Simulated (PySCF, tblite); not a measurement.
# C₆H₁₃BOSi: geometry, infrared bands and NMR shifts

Aim: predict the infrared bands and NMR shifts of C₆H₁₃BOSi (`B[Si@](O)(C#CC)C(C)C`).

Computed with tblite 0.8.0 and PySCF 2.14.0, with density-fitted response routines of our own, on a single molecule in the gas phase. Atoms are numbered from 0 throughout.

**1. The molecule as given**

22 atoms, charge 0, multiplicity 1; geometry from: force field or distance geometry start.

Bonds of the start (Å): B0–Si1 1.94, Si1–O2 1.75, Si1–C3 1.82, C3–C4 1.22, C4–C5 1.47, Si1–C6 1.84, C6–C7 1.53, C6–C8 1.49, B0–H9 1.19, B0–H10 1.20, O2–H11 0.99, C5–H12 1.08, C5–H13 1.13, C5–H14 1.14, C6–H15 1.13, C7–H16 1.11, C7–H17 1.10, C7–H18 1.12, C8–H19 1.13, C8–H20 1.11, C8–H21 1.09.

**2. Optimising the geometry with GFN2-xTB**

What the job is given:

```
{"job": {"kind": "relax", "xc": "GFN2-xTB", "basis": "xTB"}, "charge": 0, "multiplicity": 1}
B     -0.175500     1.582200     2.391300
Si    -0.225800     0.093200     1.154000
O     -0.264400    -1.363900     2.115600
C      1.293700     0.060700     0.149700
C      2.325100     0.029700    -0.496100
C      3.572200     0.003500    -1.278100
C     -1.666500     0.114300     0.016800
C     -2.154500    -1.330400    -0.090500
C     -1.389700     0.600600    -1.359100
H      0.864200     1.766500     2.945100
H     -0.841900     2.548800     2.132600
H      0.306300    -2.007400     1.633800
H      3.307700    -0.084500    -2.323500
H      4.224800    -0.847700    -0.908000
H      4.133600     0.967300    -1.048000
H     -2.499500     0.744700     0.458700
H     -3.253700    -1.386500    -0.252500
H     -1.554900    -1.818700    -0.866900
H     -1.921600    -1.798900     0.900200
H     -2.282500     1.152700    -1.766000
H     -1.276500    -0.276300    -2.034100
H     -0.530800     1.269700    -1.475800
```

Command:

```sh
> OMP_NUM_THREADS=1 python probes_run.py task.json out
```

One launch serves the whole session: the jobs run in the order shown.

Log:

```text
step      E/eV     max force
  0    -718.75464    3.118
  1    -719.15697    3.302
  2    -719.09474    6.203
  3    -719.33373    0.665
  4    -719.37806    0.543
  5    -719.45877    1.313
  6    -719.50365    0.842
  7    -719.53397    0.384
  8    -719.56097    0.648
  9    -719.58487    0.665
 10    -719.60167    0.383
 11    -719.61583    0.259
 12    -719.63104    0.421
 13    -719.64562    0.544
 14    -719.65718    0.339
 15    -719.66538    0.209
 16    -719.67268    0.246
 17    -719.68078    0.395
 18    -719.68859    0.365
 19    -719.69484    0.168
 20    -719.70051    0.241
 21    -719.70648    0.281
 22    -719.71303    0.280
 23    -719.71935    0.181
 24    -719.72513    0.211
 25    -719.73043    0.234
 26    -719.73591    0.231
 27    -719.74049    0.138
 28    -719.74499    0.161
 29    -719.74983    0.248
 30    -719.75672    0.332
 31    -719.76252    0.221
 32    -719.76715    0.140
 33    -719.77046    0.152
 34    -719.77543    0.236
 35    -719.78005    0.197
 36    -719.78365    0.115
 37    -719.78632    0.134
 38    -719.78955    0.272
 39    -719.79348    0.308
 40    -719.79839    0.192
 41    -719.80120    0.102
 42    -719.80294    0.102
 43    -719.80484    0.155
 44    -719.80747    0.135
 45    -719.80997    0.103
 46    -719.81183    0.082
 47    -719.81294    0.100
 48    -719.81394    0.082
 49    -719.81495    0.079
 50    -719.81602    0.108
 51    -719.81707    0.100
 52    -719.81810    0.078
 53    -719.81907    0.074
 54    -719.82017    0.104
 55    -719.82147    0.124
 56    -719.82269    0.102
 57    -719.82350    0.075
 58    -719.82415    0.072
 59    -719.82478    0.095
 60    -719.82615    0.105
 61    -719.82719    0.086
 62    -719.82835    0.078
 63    -719.82920    0.067
 64    -719.83003    0.087
 65    -719.83083    0.082
 66    -719.83160    0.055
 67    -719.83219    0.043
 68    -719.83268    0.055
 69    -719.83324    0.058
 70    -719.83398    0.061
 71    -719.83477    0.065
 72    -719.83543    0.048
 73    -719.83585    0.035
 74    -719.83614    0.039
 75    -719.83642    0.052
 76    -719.83676    0.050
 77    -719.83723    0.052
 78    -719.83775    0.049
 79    -719.83823    0.056
 80    -719.83882    0.068
 81    -719.83950    0.063
 82    -719.84044    0.077
 83    -719.84172    0.105
 84    -719.84322    0.101
 85    -719.84470    0.085
 86    -719.84616    0.091
 87    -719.84739    0.113
 88    -719.84779    0.163
 89    -719.84938    0.098
 90    -719.85028    0.060
 91    -719.85135    0.069
 92    -719.85212    0.076
 93    -719.85296    0.075
 94    -719.85445    0.075
 95    -719.85551    0.069
 96    -719.85651    0.072
 97    -719.85753    0.108
 98    -719.85742    0.164
 99    -719.85915    0.067
100    -719.85973    0.055
101    -719.86068    0.059
102    -719.86121    0.066
103    -719.86257    0.099
104    -719.86407    0.109
105    -719.86586    0.107
106    -719.86703    0.186
107    -719.86818    0.156
108    -719.86966    0.095
109    -719.87145    0.180
110    -719.87212    0.112
111    -719.87265    0.047
112    -719.87322    0.067
113    -719.87376    0.052
114    -719.87448    0.046
115    -719.87480    0.042
116    -719.87513    0.032
117    -719.87533    0.033
118    -719.87555    0.036
119    -719.87581    0.037
120    -719.87615    0.035
121    -719.87651    0.045
122    -719.87688    0.046
123    -719.87724    0.057
124    -719.87773    0.062
125    -719.87829    0.068
126    -719.87917    0.065
127    -719.87973    0.068
128    -719.88055    0.068
129    -719.88135    0.060
130    -719.88201    0.058
131    -719.88256    0.042
132    -719.88284    0.041
133    -719.88314    0.040
134    -719.88344    0.045
135    -719.88394    0.049
136    -719.88457    0.095
137    -719.88525    0.091
138    -719.88577    0.069
139    -719.88568    0.112
140    -719.88637    0.059
141    -719.88664    0.049
142    -719.88693    0.041
143    -719.88744    0.036
144    -719.88764    0.042
145    -719.88793    0.036
146    -719.88807    0.028
147    -719.88820    0.023
148    -719.88833    0.029
149    -719.88847    0.031
150    -719.88859    0.022
151    -719.88870    0.018
152    -719.88882    0.025
153    -719.88896    0.032
154    -719.88913    0.036
155    -719.88932    0.037
156    -719.88953    0.038
157    -719.88975    0.033
158    -719.88996    0.035
159    -719.89018    0.037
160    -719.89043    0.031
161    -719.89074    0.041
162    -719.89099    0.045
163    -719.89117    0.039
164    -719.89130    0.029
165    -719.89141    0.016
166    -719.89150    0.015
167    -719.89158    0.015
168    -719.89163    0.016
169    -719.89169    0.016
170    -719.89176    0.019
171    -719.89183    0.017
172    -719.89190    0.015
173    -719.89195    0.013
174    -719.89199    0.010
```

Step by step: (not every step is listed) (the energy doesn't fall at every step)

```
step  energy from step 0 (eV)  largest force (eV/Å)
   0                   0.0000                3.1178
   1                  -0.4023                3.3017
   2                  -0.3401                6.2032
   3                  -0.5791                0.6648
   4                  -0.6234                0.5431
   5                  -0.7041                1.3129
   6                  -0.7490                0.8421
   7                  -0.7793                0.3844
   8                  -0.8063                0.6477
  24                  -0.9705                0.2106
  40                  -1.0438                0.1924
  56                  -1.0680                0.1018
  72                  -1.0808                0.0479
  88                  -1.0932                0.1634
 104                  -1.1094                0.1089
 120                  -1.1215                0.0347
 136                  -1.1299                0.0954
 152                  -1.1342                0.0245
 168                  -1.1370                0.0157
 169                  -1.1371                0.0164
 170                  -1.1371                0.0190
 171                  -1.1372                0.0172
 172                  -1.1373                0.0154
 173                  -1.1373                0.0125
 174                  -1.1373                0.0095
```

Distances of close pairs at the start and the end, largest changes first:

```
  bond  before (Å)  after (Å)  change (Å)
Si1–C6       1.836      1.940      +0.104
Si1–O2       1.746      1.648      -0.098
C5–H14       1.139      1.090      -0.049
Si1–C3       1.822      1.868      +0.046
C5–H13       1.135      1.090      -0.045
 C6–C8       1.485      1.526      +0.040
C6–H15       1.134      1.097      -0.037
C8–H19       1.126      1.090      -0.036
```

The final coordinates are the input of the step that follows.

**3. Harmonic vibrations with GFN2-xTB**

What the job is given:

```
{"job": {"kind": "ir", "xc": "GFN2-xTB", "basis": "xTB"}, "charge": 0, "multiplicity": 1}
B     -0.170233     1.892617     2.304601
Si    -0.110420     0.205929     1.328308
O     -0.111468    -1.010823     2.439477
C      1.349729    -0.047584     0.191475
C      2.265036    -0.189052    -0.580401
C      3.366916    -0.361844    -1.503393
C     -1.609658    -0.033349     0.120930
C     -1.675143    -1.457378    -0.425555
C     -1.548774     0.964216    -1.031608
H     -0.602192     1.967023     3.387312
H      0.200305     2.885606     1.812229
H     -0.112621    -1.925573     2.168263
H      2.988764    -0.498378    -2.516865
H      3.955222    -1.236408    -1.225700
H      4.010527     0.517634    -1.483335
H     -2.538008     0.149647     0.675736
H     -2.524618    -1.574664    -1.098745
H     -0.767798    -1.692787    -0.978158
H     -1.785078    -2.178720     0.382229
H     -2.395085     0.834140    -1.706069
H     -0.632995     0.822223    -1.601257
H     -1.562819     1.986910    -0.660322
```

Log:

```text
mode    cm-1     km/mol
  1     -15.5      0.02
  2      36.3      0.05
  3      56.6      0.24
  4      74.4      0.10
  5      80.7      0.27
  6     113.1      0.78
  7     165.0      2.82
  8     177.9      1.14
  9     204.1      4.12
 10     224.8      2.14
 11     234.6      5.28
 12     249.1      2.94
 13     296.6     29.08
 14     307.4     73.44
 15     314.6      4.26
 16     338.9     22.34
 17     349.8     49.39
 18     414.4      8.83
 19     494.2     30.55
 20     618.8     78.21
 21     664.7     26.91
 22     703.7     24.63
 23     728.8     39.55
 24     799.6    347.02
 25     849.8    113.15
 26     944.3     12.23
 27     946.9      5.28
 28     993.6      1.01
 29    1016.3      5.63
 30    1017.8      6.77
 31    1035.7     13.59
 32    1089.0      4.57
 33    1135.7      1.24
 34    1179.0      3.07
 35    1189.2     30.12
 36    1272.1     15.80
 37    1317.2      1.05
 38    1384.4      1.04
 39    1409.7      1.24
 40    1423.2      0.21
 41    1454.6      5.66
 42    1455.1      5.44
 43    1504.2      0.01
 44    1508.9      1.01
 45    1514.9      0.86
 46    1516.7      2.84
 47    2317.6    187.70
 48    2658.2     70.88
 49    2689.5    117.13
 50    2904.7     66.30
 51    2991.9     19.34
 52    2997.4     17.96
 53    2998.1    109.86
 54    3000.2     21.49
 55    3007.3     32.39
 56    3016.3     53.52
 57    3023.0     19.18
 58    3027.2     51.65
 59    3033.2     38.08
 60    3654.1      6.47
```

The strongest bands and the atoms that carry them (share of the mass-weighted mode):

```
cm⁻¹  km/mol                        atoms
 307    73.4   H11 51 %, O2 14 %, C8 11 %
 619    78.2            C6 32 %, Si1 26 %
 800   347.0  H11 55 %, O2 27 %, Si1 13 %
 850   113.2  Si1 39 %, O2 35 %, H11 23 %
2318   187.7             C4 53 %, C3 46 %
2658    70.9            H10 53 %, H9 43 %
2690   117.1   H9 49 %, H10 40 %, B0 11 %
2998   109.9           H19 76 %, H16 13 %
```

**4. Shielding tensors: PBE0/pcSseg-1**

The job, as its differences from that of step 3:

```diff
@@ -1,2 +1,2 @@
-{"job": {"kind": "ir", "xc": "GFN2-xTB", "basis": "xTB"}, "charge": 0, "multiplicity": 1}
+{"job": {"kind": "nmr", "xc": "PBE0", "basis": "pcSseg-1"}, "charge": 0, "multiplicity": 1}
 B     -0.170233     1.892617     2.304601
```

With the program's defaults for keys left out, this is: GIAO PBE0/pcSseg-1 NMR shielding, non-relativistic, gas phase.

Log:

```text
coarse grid: 18376 points
cycle   1  E = -625.2017876169  dE =  8.264e-01  |g| = 8.316e-01  |ddm| = 4.391e+00
cycle   2  E = -625.0802004767  dE =  1.216e-01  |g| = 1.157e+00  |ddm| = 1.997e+00
cycle   3  E = -625.3406819086  dE = -2.605e-01  |g| = 1.583e-01  |ddm| = 1.345e+00
cycle   4  E = -625.3456343639  dE = -4.952e-03  |g| = 6.554e-02  |ddm| = 1.866e-01
cycle   5  E = -625.3464342240  dE = -7.999e-04  |g| = 3.433e-02  |ddm| = 6.805e-02
cycle   6  E = -625.3467102056  dE = -2.760e-04  |g| = 6.201e-03  |ddm| = 3.142e-02
cycle   7  E = -625.3467193643  dE = -9.159e-06  |g| = 1.584e-03  |ddm| = 8.135e-03
final grid: 171432 points
cycle   8  E = -625.4097154246  dE = -4.506e-05  |g| = 1.172e-02  |ddm| = 4.080e-02
cycle   9  E = -625.4096875331  dE =  2.789e-05  |g| = 1.642e-02  |ddm| = 2.427e-02
cycle  10  E = -625.4097475697  dE = -6.004e-05  |g| = 1.636e-03  |ddm| = 1.514e-02
cycle  11  E = -625.4097481192  dE = -5.495e-07  |g| = 2.645e-04  |ddm| = 1.502e-03
cycle  12  E = -625.4097481285  dE = -9.231e-09  |g| = 1.642e-04  |ddm| = 3.577e-04
cycle  13  E = -625.4097481343  dE = -5.817e-09  |g| = 7.024e-05  |ddm| = 1.728e-04
cycle  14  E = -625.4097481355  dE = -1.178e-09  |g| = 1.380e-05  |ddm| = 6.369e-05
cycle  15  E = -625.4097481355  dE = -4.593e-11  |g| = 3.718e-06  |ddm| = 1.562e-05
converged SCF energy = -625.4097481355

GIAO shielding tensors (ppm)
atom      isotropic    diamagn.    paramagn.     s11        s22        s33       span
  0 B      -16.345     199.686    -216.031   -132.242    -62.579    145.787    278.030
  1 Si     366.360     881.811    -515.451    306.954    374.277    417.848    110.894
  2 O      305.611     387.654     -82.044    273.528    304.892    338.411     64.883
  3 C       99.991     263.636    -163.645      8.826     21.574    269.573    260.747
  4 C       75.470     275.615    -200.144    -22.900    -12.164    261.474    284.374
  5 C      181.035     251.973     -70.938    172.512    173.290    197.302     24.790
  6 C      164.829     255.165     -90.336    153.861    163.634    176.991     23.130
  7 C      168.172     249.533     -81.361    155.320    161.727    187.468     32.148
  8 C      166.433     250.114     -83.681    153.206    159.442    186.650     33.444
  9 H       21.176      29.987      -8.811      8.156     26.992     28.380     20.224
 10 H       21.424      30.897      -9.473      7.566     27.792     28.913     21.347
 11 H       30.170      33.142      -2.972     22.335     26.706     41.469     19.134
 12 H       29.615      30.549      -0.933     24.310     28.543     35.992     11.681
 13 H       29.600      27.158       2.442     24.544     27.829     36.425     11.882
 14 H       29.593      27.209       2.384     24.487     27.701     36.590     12.103
 15 H       30.650      33.285      -2.635     27.108     28.364     36.478      9.369
 16 H       30.618      31.012      -0.393     26.351     27.920     37.584     11.233
 17 H       30.486      33.618      -3.132     26.202     30.160     35.095      8.893
 18 H       30.653      32.119      -1.465     25.639     29.020     37.301     11.662
 19 H       30.759      31.358      -0.600     26.404     28.130     37.741     11.338
 20 H       30.403      33.942      -3.538     25.870     30.429     34.910      9.040
 21 H       30.964      32.327      -1.363     26.285     28.355     38.253     11.968
```

Run time: 52 s. Hardware: 1 thread of Arm Neoverse V2, shared host; peak memory 1 GiB.

The references, computed at this level on geometries of the same kind, shield at (ppm): 1H TMS 31.72, 13C TMS 186.9, 29Si TMS 349.2, 17O H2O 336.1, 11B BF3·OEt2 100.1. Their shielding less the atom's gives the shift. The references are single molecules in the gas phase, so shifts against H2O, NH3, PH3, H3PO4 or CFCl3 are not on the usual liquid scales and can be off by tens of ppm. Atoms listed in one row are averaged.

```
        atoms                              environment  σ (ppm)  δ (ppm)  δ scaled to CDCl3
           C4                            alkyne carbon     75.5    111.5              106.9
           C3                            alkyne carbon    100.0     86.9               82.9
           C6                      sp3 CH bonded to Si    164.8     22.1               19.7
           C8                            methyl carbon    166.4     20.5               18.1
           C7                            methyl carbon    168.2     18.8               16.4
           C5                propargylic methyl carbon    181.0      5.9                3.8
      H9, H10         hydrogen on a boron bonded to Si    21.30    10.42                  –
H12, H13, H14  hydrogen on a propargylic methyl carbon    29.60     2.11               2.10
          H11       hydrogen on an oxygen bonded to Si    30.17     1.55                  –
H16, H17, H18              hydrogen on a methyl carbon    30.59     1.13               1.17
          H15       hydrogen on an sp3 CH bonded to Si    30.65     1.07               1.11
H19, H20, H21              hydrogen on a methyl carbon    30.71     1.01               1.06
           B0                  boron bonded to Si, 2 H    -16.3    116.4                  –
          Si1              silicon bonded to 2 C, B, O    366.4    -17.2                  –
           O2                   oxygen bonded to Si, H    305.6     30.5                  –
```

The scaled column applies a straight-line fit of computed shieldings to shifts measured in CDCl3 (root-mean-square error 0.16 ppm for H, 1.9 ppm for C).

Charges from the same density, by scheme (e):

```
atoms  Mulliken    IAO  Hirshfeld  ESP fit
   B0     -0.18  -0.21       0.10     0.42
  Si1      1.01   1.12       0.38     0.51
   O2     -0.56  -0.79      -0.31    -0.74
   C3     -0.40  -0.39      -0.18    -0.49
   C4     -0.22  -0.01      -0.03     0.24
   C5     -0.16  -0.44      -0.09    -0.54
   C6     -0.64  -0.36      -0.11     0.07
   C7     -0.24  -0.41      -0.12    -0.37
   C8     -0.23  -0.41      -0.12    -0.46
```

Mayer bond orders: B0–Si1 0.97, Si1–O2 1.05, Si1–C3 0.86, C3–C4 2.60, C4–C5 1.18, Si1–C6 0.83, C6–C7 1.03, C6–C8 1.03.

**5. What came out**

| quantity | value |
| --- | --- |
| strongest single infrared mode (GFN2-xTB) | 800 cm⁻¹, 347 km/mol |
| zero-point energy (GFN2-xTB) | 108.8 kcal/mol |
| 13C shifts against TMS (PBE0/pcSseg-1) | 111.5, 86.9, 22.1, 20.5, 18.8, 5.9 ppm |
| 1H shifts against TMS (PBE0/pcSseg-1, means over atoms taken as alike) | 10.42, 2.11, 1.55, 1.13, 1.07, 1.01 ppm |
| 11B shifts against BF3·OEt2 (PBE0/pcSseg-1) | 116.4 ppm |
| 29Si shifts against TMS (PBE0/pcSseg-1) | -17.2 ppm |
| 17O shifts against H2O (PBE0/pcSseg-1) | 30.5 ppm |

**Reading.** Relaxing lowered the energy by 1.137 eV in 174 steps; the close pair that moved most is Si1–C6, from 1.836 to 1.940 Å. The lowest mode is slightly imaginary (16i cm⁻¹), a soft motion within the noise of the Hessian, so the minimum is not strictly shown. The strongest single mode, at 800 cm⁻¹, moves mainly H11. GFN2-xTB is a fitted tight-binding method: band positions and strengths are rough. Its intensities can rank the bands wrongly.
